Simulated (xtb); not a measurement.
# triplet AlNH2F2: a chain of runs, part 2 of 2

xtb 6.7.1. Earlier steps stand in the parts before.

### Step 3. Multiplicity 3: the harmonic vibrations at GFN1-xTB (GBSA acetonitrile) (run 2)

Input file mol.coord:

```
$coord
     -0.923528054366      1.585555807606     -0.058562612602  n
     -0.190881235848     -2.100109334080      1.241134324132  al
      2.943777562420     -1.389572311221      1.907130502234  f
     -0.166598255147     -3.297345320337     -1.817085052395  f
      0.170869036189      3.100492549935      0.384578163623  h
     -1.754289453274      1.979847163509     -1.744500671948  h
$end
```

Run with:

```console
$ xtb mol.coord --pop --hess --uhf 2 --gfn 1 --gbsa acetonitrile > run.log 2> xtb.err
```

Log:

```text
* xtb version 6.7.1
   ID    Z sym.   atoms
    1    7 n      1
    2   13 al     2
    3    9 f      3, 4
    4    1 h      5, 6

           -------------------------------------------------
          |                Calculation Setup                |
           -------------------------------------------------

          program call               : xtb mol.coord --pop --hess --uhf 2 --gfn 1 --gbsa acetonitrile
          coordinate file            : mol.coord
          omp threads                :                     1

           -------------------------------------------------
          |                 G F N 1 - x T B                 |
           -------------------------------------------------

      * Hamiltonian:
        H0-scaling (s, p, d)           1.850000    2.250000    2.000000
        zeta-weighting                 0.000000
      * Dispersion:
        s8                             2.400000
        a1                             0.630000
        a2                             5.000000
        s9                             0.000000
      * Repulsion:
        kExp                           1.500000
        rExp                           1.000000
      * Coulomb:
        alpha                          2.000000
        third order                    atomic
        anisotropic                    false
      * Halogen bond correction:
        rad-scale                      1.300000
        damping                        0.440000

      * Solvation model:               GBSA
        Solvent                        acetonitrile
        Parameter file                 internal GFN1-xTB/GBSA
        Dielectric constant                3.7500E+01
        Reference state                gsolv [1 M gas/solution]
        Free energy shift                  4.2202E-03 Eh       2.6482E+00 kcal/mol
        Temperature                        2.9815E+02 K
        Density                            7.8600E-01 kg/L
        Solvent mass                       4.1050E+01 g/mol
        Interaction kernel             Still
        Born radius scaling (c1)           1.4775E+00
        Born radii integrator          GBOBC
        Born offset                        1.6583E-02 a0       3.1337E-02 AA
        H-bond correction              true
        Ion screening                  false
        Surface tension                    1.0000E-05 Eh       1.5569E+01 dyn/cm
        Grid points                               230 per atom

          ...................................................
          :                      SETUP                      :
          :.................................................:
          :  # basis functions                  26          :
          :  # atomic orbitals                  25          :
          :  # shells                           13          :
          :  # electrons                        24          :
          :  # halogen bonds                     0          :
          :  max. iterations                   250          :
          :  Hamiltonian                  GFN1-xTB          :
          :  restarted?                      false          :
          :  GBSA solvation                   true          :
          :  PC potential                    false          :
          :  electronic temp.          300.0000000     K    :
          :  accuracy                    1.0000000          :
          :  -> integral cutoff          0.2500000E+02      :
          :  -> integral neglect         0.1000000E-07      :
          :  -> SCF convergence          0.1000000E-05 Eh   :
          :  -> wf. convergence          0.2000000E-04 e    :
          :  Broyden damping             0.4000000          :
          :  net charge                          0          :
          :  unpaired electrons                  2          :
          ...................................................

 iter      E             dE          RMSdq      gap      omega  full diag
   1    -15.8988103 -0.158988E+02  0.495E+00    7.70       0.0  T
   2    -15.9538582 -0.550478E-01  0.293E+00    6.68       1.0  T
   3    -15.9538708 -0.125948E-04  0.141E+00    6.67       1.0  T
   4    -15.9538489  0.218355E-04  0.891E-02    6.68       1.0  T
   5    -15.9538993 -0.503435E-04  0.352E-03    6.67      11.6  T
   6    -15.9538994 -0.911329E-07  0.633E-04    6.67      64.5  T
   7    -15.9538994 -0.210269E-08  0.221E-04    6.67     184.5  T
   8    -15.9538994 -0.611386E-10  0.396E-05    6.67    1031.5  T
   9    -15.9538994 -0.121378E-10  0.150E-05    6.67    2715.9  T

   *** convergence criteria satisfied after 9 iterations ***

         #    Occupation            Energy/Eh            Energy/eV
      -------------------------------------------------------------
         1        2.0000           -0.8069325             -21.9578
       ...           ...                  ...                  ...
         7        2.0000           -0.5150235             -14.0145
         8        2.0000           -0.5123510             -13.9418
         9        2.0000           -0.5045816             -13.7304
        10        2.0000           -0.5031748             -13.6921
        11        2.0000           -0.4956815             -13.4882
        12        1.0000           -0.4695726             -12.7777
        13        1.0000           -0.3980324             -10.8310 (HOMO)
        14                         -0.1528761              -4.1600 (LUMO)
        15                         -0.1172143              -3.1896
        16                         -0.0609822              -1.6594
        17                         -0.0497165              -1.3529
        18                         -0.0248765              -0.6769
       ...                                ...                  ...
        25                          0.5007337              13.6257
      -------------------------------------------------------------
                  HL-Gap            0.2451562 Eh            6.6710 eV
             Fermi-level           -0.3790405 Eh          -10.3142 eV

 transition dipole moment (au) for excitation:          12          13
     X       Y       Z
  -0.1109   0.1896  -0.0004  total (au/Debye):    0.220   0.558
 dE (eV)             :    1.947
 oscillator strength :  0.32530E-02

 SCC (total)                   0 d,  0 h,  0 min,  0.008 sec
 SCC setup                      ...        0 min,  0.000 sec (  3.725%)
 Dispersion                     ...        0 min,  0.000 sec (  0.305%)
 classical contributions        ...        0 min,  0.000 sec (  0.173%)
 integral evaluation            ...        0 min,  0.001 sec ( 17.184%)
 iterations                     ...        0 min,  0.002 sec ( 22.584%)
 molecular gradient             ...        0 min,  0.002 sec ( 30.097%)
 printout                       ...        0 min,  0.002 sec ( 25.737%)

         :::::::::::::::::::::::::::::::::::::::::::::::::::::
         ::                     SUMMARY                     ::
         :::::::::::::::::::::::::::::::::::::::::::::::::::::
         :: total energy             -15.910952836626 Eh    ::
         :: total w/o Gsasa/hb       -15.904126931358 Eh    ::
         :: gradient norm              0.000042206008 Eh/a0 ::
         :: HOMO-LUMO gap              6.671040891895 eV    ::
         ::.................................................::
         :: SCC energy               -15.953899368551 Eh    ::
         :: -> electrostatic           0.072754051251 Eh    ::
         :: -> Gsolv                  -0.018375638128 Eh    ::
         ::    -> Gelec               -0.011549732859 Eh    ::
         ::    -> Gsasa               -0.008523800444 Eh    ::
         ::    -> Ghb                 -0.002522292086 Eh    ::
         ::    -> Gshift               0.004220187262 Eh    ::
         :: repulsion energy           0.044045573800 Eh    ::
         :: dispersion energy         -0.001099041875 Eh    ::
         :: halogen bond corr.         0.000000000000 Eh    ::
         :: add. restraining           0.000000000000 Eh    ::
         :: total charge               0.000000000497 e     ::
         :::::::::::::::::::::::::::::::::::::::::::::::::::::

           -------------------------------------------------
          |                Numerical Hessian                |
           -------------------------------------------------
step length          :   0.00500
SCC accuracy         :   0.30000
Hessian scale factor :   1.00000
frozen atoms in %    :   0.00000    0
RMS gradient         :   0.00004
estimated CPU  time      0.00 min

writing file <hessian>.

 projected vibrational frequencies (cm⁻¹)
eigval :       -0.00    -0.00     0.00     0.00     0.00     0.00
eigval :       34.14   132.26   142.86   180.54   325.73   342.82
eigval :      510.51   515.73   534.86  1410.53  3375.72  3452.94
           -------------------------------------------------
          |                Property Printout                |
           -------------------------------------------------

    * Orbital Energies and Occupations

         #    Occupation            Energy/Eh            Energy/eV
      -------------------------------------------------------------
         1        2.0000           -0.8069326             -21.9578
         2        2.0000           -0.7977239             -21.7072
         3        2.0000           -0.7952876             -21.6409
         4        2.0000           -0.5967263             -16.2377
         5        2.0000           -0.5552911             -15.1102
         6        2.0000           -0.5250075             -14.2862
         7        2.0000           -0.5150236             -14.0145
         8        2.0000           -0.5123511             -13.9418
         9        2.0000           -0.5045817             -13.7304
        10        2.0000           -0.5031749             -13.6921
        11        2.0000           -0.4956816             -13.4882
        12        1.0000           -0.4695725             -12.7777
        13        1.0000           -0.3980324             -10.8310 (HOMO)
        14                         -0.1528761              -4.1600 (LUMO)
        15                         -0.1172142              -3.1896
        16                         -0.0609821              -1.6594
        17                         -0.0497165              -1.3529
        18                         -0.0248764              -0.6769
        19                         -0.0001118              -0.0030
        20                          0.0495971               1.3496
        21                          0.1806824               4.9166
        22                          0.2361118               6.4249
        23                          0.3782518              10.2928
        24                          0.4343021              11.8180
        25                          0.5007337              13.6257
      -------------------------------------------------------------
                  HL-Gap            0.2451563 Eh            6.6710 eV
             Fermi-level           -0.3790405 Eh          -10.3142 eV

  Mulliken/CM5 charges         n(s)   n(p)   n(d)
     1n    -0.28528 -0.67268   1.564  3.721  0.000
     2al    0.49561  0.48693   1.274  0.865  0.365
     3f    -0.37015 -0.35707   1.795  5.575  0.000
     4f    -0.36807 -0.35499   1.796  5.572  0.000
     5h     0.26408  0.44904   0.736  0.000  0.000
     6h     0.26380  0.44876   0.736  0.000  0.000

Wiberg/Mayer (AO) data.
largest (>0.10) Wiberg bond orders for each atom

 ---------------------------------------------------------------------------
     #   Z sym  total        # sym  WBO       # sym  WBO       # sym  WBO
 ---------------------------------------------------------------------------
     1   7 n    2.522 --     6 h    0.913     5 h    0.913     2 al   0.524
     2  13 al   2.509 --     3 f    0.981     4 f    0.977     1 n    0.524
     3   9 f    1.109 --     2 al   0.981
     4   9 f    1.113 --     2 al   0.977
     5   1 h    0.933 --     1 n    0.913
     6   1 h    0.933 --     1 n    0.913
 ---------------------------------------------------------------------------
Molecule has the following symmetry elements: (sigma)
It seems to be the Cs point group

Topologies differ in total number of bonds
Writing topology from bond orders to xtbtopo.mol

 dipole moment from electron density (au)
     X       Y       Z
  -1.5238   1.8888   0.2712  total (Debye):    6.207

           -------------------------------------------------
          |               Frequency Printout                |
           -------------------------------------------------
 projected vibrational frequencies (cm⁻¹)
eigval :       -0.00    -0.00     0.00     0.00     0.00     0.00
eigval :       34.14   132.26   142.86   180.54   325.73   342.82
eigval :      510.51   515.73   534.86  1410.53  3375.72  3452.94
 reduced masses (amu)
   1: 15.50   2: 21.18   3: 19.89   4: 19.86   5: 21.18   6: 14.29   7:  7.15   8: 15.16
   9: 10.02  10: 20.05  11: 19.56  12:  3.85  13:  5.62  14: 22.55  15: 21.31  16:  2.17
  17:  1.58  18:  2.09
 IR intensities (km·mol⁻¹)
   1:  6.16   2:  4.35   3:  2.82   4:  0.71   5:  2.85   6: 14.03   7: 48.02   8: 76.55
   9:  8.86  10: 11.79  11: 30.25  12: 91.23  13:604.94  14:155.07  15: 48.72  16:123.05
  17: 67.18  18:  5.93
 Raman intensities (Ä⁴*amu⁻¹)
   1:  0.00   2:  0.00   3:  0.00   4:  0.00   5:  0.00   6:  0.00   7:  0.00   8:  0.00
   9:  0.00  10:  0.00  11:  0.00  12:  0.00  13:  0.00  14:  0.00  15:  0.00  16:  0.00
  17:  0.00  18:  0.00
 output can be read by thermo (or use thermo option).
 writing <g98.out> molden fake output.
 recommended (thermochemical) frequency scaling factor: 1.0
           -------------------------------------------------
          |             Thermodynamic Functions             |
           -------------------------------------------------

cs  symmetry found (for desy threshold:  0.10E+00) used in thermo

          ...................................................
          :                      SETUP                      :
          :.................................................:
          :  # frequencies                          12      :
          :  # imaginary freq.                       0      :
          :  linear?                             false      :
          :  only rotor calc.                    false      :
          :  symmetry                               cs      :
          :  rotational number                       1      :
          :  scaling factor                  1.0000000      :
          :  rotor cutoff                   50.0000000 cm⁻¹ :
          :  imag. cutoff                  -20.0000000 cm⁻¹ :
          :.................................................:

    mode    ω/cm⁻¹     T·S(HO)/kcal·mol⁻¹    T·S(FR)/kcal·mol⁻¹   T·S(vib)
   ------------------------------------------------------------------------
       1     34.14    -1.66154 ( 17.86%)    -1.16818 ( 82.14%)    -1.25630
       2    132.26    -0.86849 ( 98.00%)    -0.76803 (  2.00%)    -0.86648
       3    142.86    -0.82445 ( 98.52%)    -0.74522 (  1.48%)    -0.82328
       4    180.54    -0.69254 ( 99.42%)    -0.67593 (  0.58%)    -0.69244
   ------------------------------------------------------------------------

   temp. (K)  partition function   enthalpy   heat capacity  entropy
                                   cal/mol     cal/K/mol   cal/K/mol   J/K/mol
 298.15  VIB   97.0                 2626.241     13.761     16.531
         ROT  0.801E+05              888.752      2.981     25.419
         INT  0.777E+07             3514.993     16.742     41.950
         TR   0.705E+27             1481.254      4.968     39.072
         TOT                        4996.2472    21.7102    81.0219   338.9957

       T/K    H(0)-H(T)+PV         H(T)/Eh          T*S/Eh         G(T)/Eh
   ------------------------------------------------------------------------
    298.15    0.796203E-02    0.329277E-01    0.384961E-01   -0.556847E-02
   ------------------------------------------------------------------------

         :::::::::::::::::::::::::::::::::::::::::::::::::::::
         ::                  THERMODYNAMIC                  ::
         :::::::::::::::::::::::::::::::::::::::::::::::::::::
         :: total free energy         -15.916521310040 Eh   ::
         ::.................................................::
         :: total energy              -15.910952835575 Eh   ::
         :: zero point energy           0.024965624843 Eh   ::
         :: G(RRHO) w/o ZPVE           -0.030534099308 Eh   ::
         :: G(RRHO) contrib.           -0.005568474465 Eh   ::
         :::::::::::::::::::::::::::::::::::::::::::::::::::::

           -------------------------------------------------
          | TOTAL ENERGY              -15.910952835575 Eh   |
          | TOTAL ENTHALPY            -15.878025184076 Eh   |
          | TOTAL FREE ENERGY         -15.916521310040 Eh   |
          | GRADIENT NORM               0.000042211395 Eh/α |
          | HOMO-LUMO GAP               6.671041408348 eV   |
           -------------------------------------------------

------------------------------------------------------------------------
------------------------------------------------------------------------
 total:
 * wall-time:     0 d,  0 h,  0 min,  0.192 sec
 *  cpu-time:     0 d,  0 h,  0 min,  0.192 sec
 * ratio c/w:     1.000 speedup
 SCF:
 * wall-time:     0 d,  0 h,  0 min,  0.008 sec
 *  cpu-time:     0 d,  0 h,  0 min,  0.008 sec
 * ratio c/w:     1.000 speedup
 analytical hessian:
 * wall-time:     0 d,  0 h,  0 min,  0.178 sec
 *  cpu-time:     0 d,  0 h,  0 min,  0.178 sec
 * ratio c/w:     1.000 speedup
```

Standard error:

```text
normal termination of xtb
```

It also wrote vibspectrum:

```text
$vibrational spectrum
#  mode     symmetry     wave number   IR intensity    selection rules
#                         cm**(-1)      (km*mol⁻¹)        IR
     1                      -0.00         0.00000          -
     2                      -0.00         0.00000          -
     3                       0.00         0.00000          -
     4                       0.00         0.00000          -
     5                       0.00         0.00000          -
     6                       0.00         0.00000          -
     7        a             34.14        48.01554         YES
     8        a            132.26        76.54765         YES
     9        a            142.86         8.86152         YES
    10        a            180.54        11.78589         YES
    11        a            325.73        30.24737         YES
    12        a            342.82        91.22849         YES
    13        a            510.51       604.93772         YES
    14        a            515.73       155.07297         YES
    15        a            534.86        48.71583         YES
    16        a           1410.53       123.05246         YES
    17        a           3375.72        67.18427         YES
    18        a           3452.94         5.92695         YES
$end
```

Wall time 0.22 s (1 thread of Intel Xeon Platinum 8259CL at 2.50GHz (Skylake/Cascade Lake), shared host).

### Step 4. Summary of results

What follows sums up all 2 parts.

| quantity | value |
| --- | --- |
| run 1, GFN1-xTB: total energy at the end | -15.91095 Eh |
| run 1, GFN1-xTB: dipole moment | 6.21 D |
| run 1, GFN1-xTB: HOMO energy (partly filled) | -10.83 eV |
| run 1, GFN1-xTB: LUMO energy | -4.16 eV |
| run 1, GFN1-xTB: dispersion energy | -2.89 kJ/mol |
| run 1, GFN1-xTB: solvent term in the energy | -48.2 kJ/mol |
| multiplicity 3: total energy | -15.91095 Eh |
| multiplicity 3: dipole moment | 6.21 D |
| multiplicity 3: HOMO energy (partly filled) | -10.83 eV |
| multiplicity 3: LUMO energy | -4.16 eV |
| multiplicity 3: dispersion energy | -2.89 kJ/mol |
| multiplicity 3: solvent term in the energy | -48.2 kJ/mol |
| multiplicity 3: lowest harmonic wavenumber | 34 cm⁻¹ |
| multiplicity 3: highest harmonic wavenumber | 3453 cm⁻¹ |
| multiplicity 3: zero-point energy | 65.5 kJ/mol |

In words: The optimisation (run 1, GFN1-xTB) took 126 steps and changed the energy by -1.284 eV. Mulliken charges (run 1, GFN1-xTB) run from -0.37 on F3 to +0.50 on Al2. All 12 modes (multiplicity 3) are real, so the shape is a minimum at this level. Mulliken charges (multiplicity 3) run from -0.37 on F3 to +0.50 on Al2.
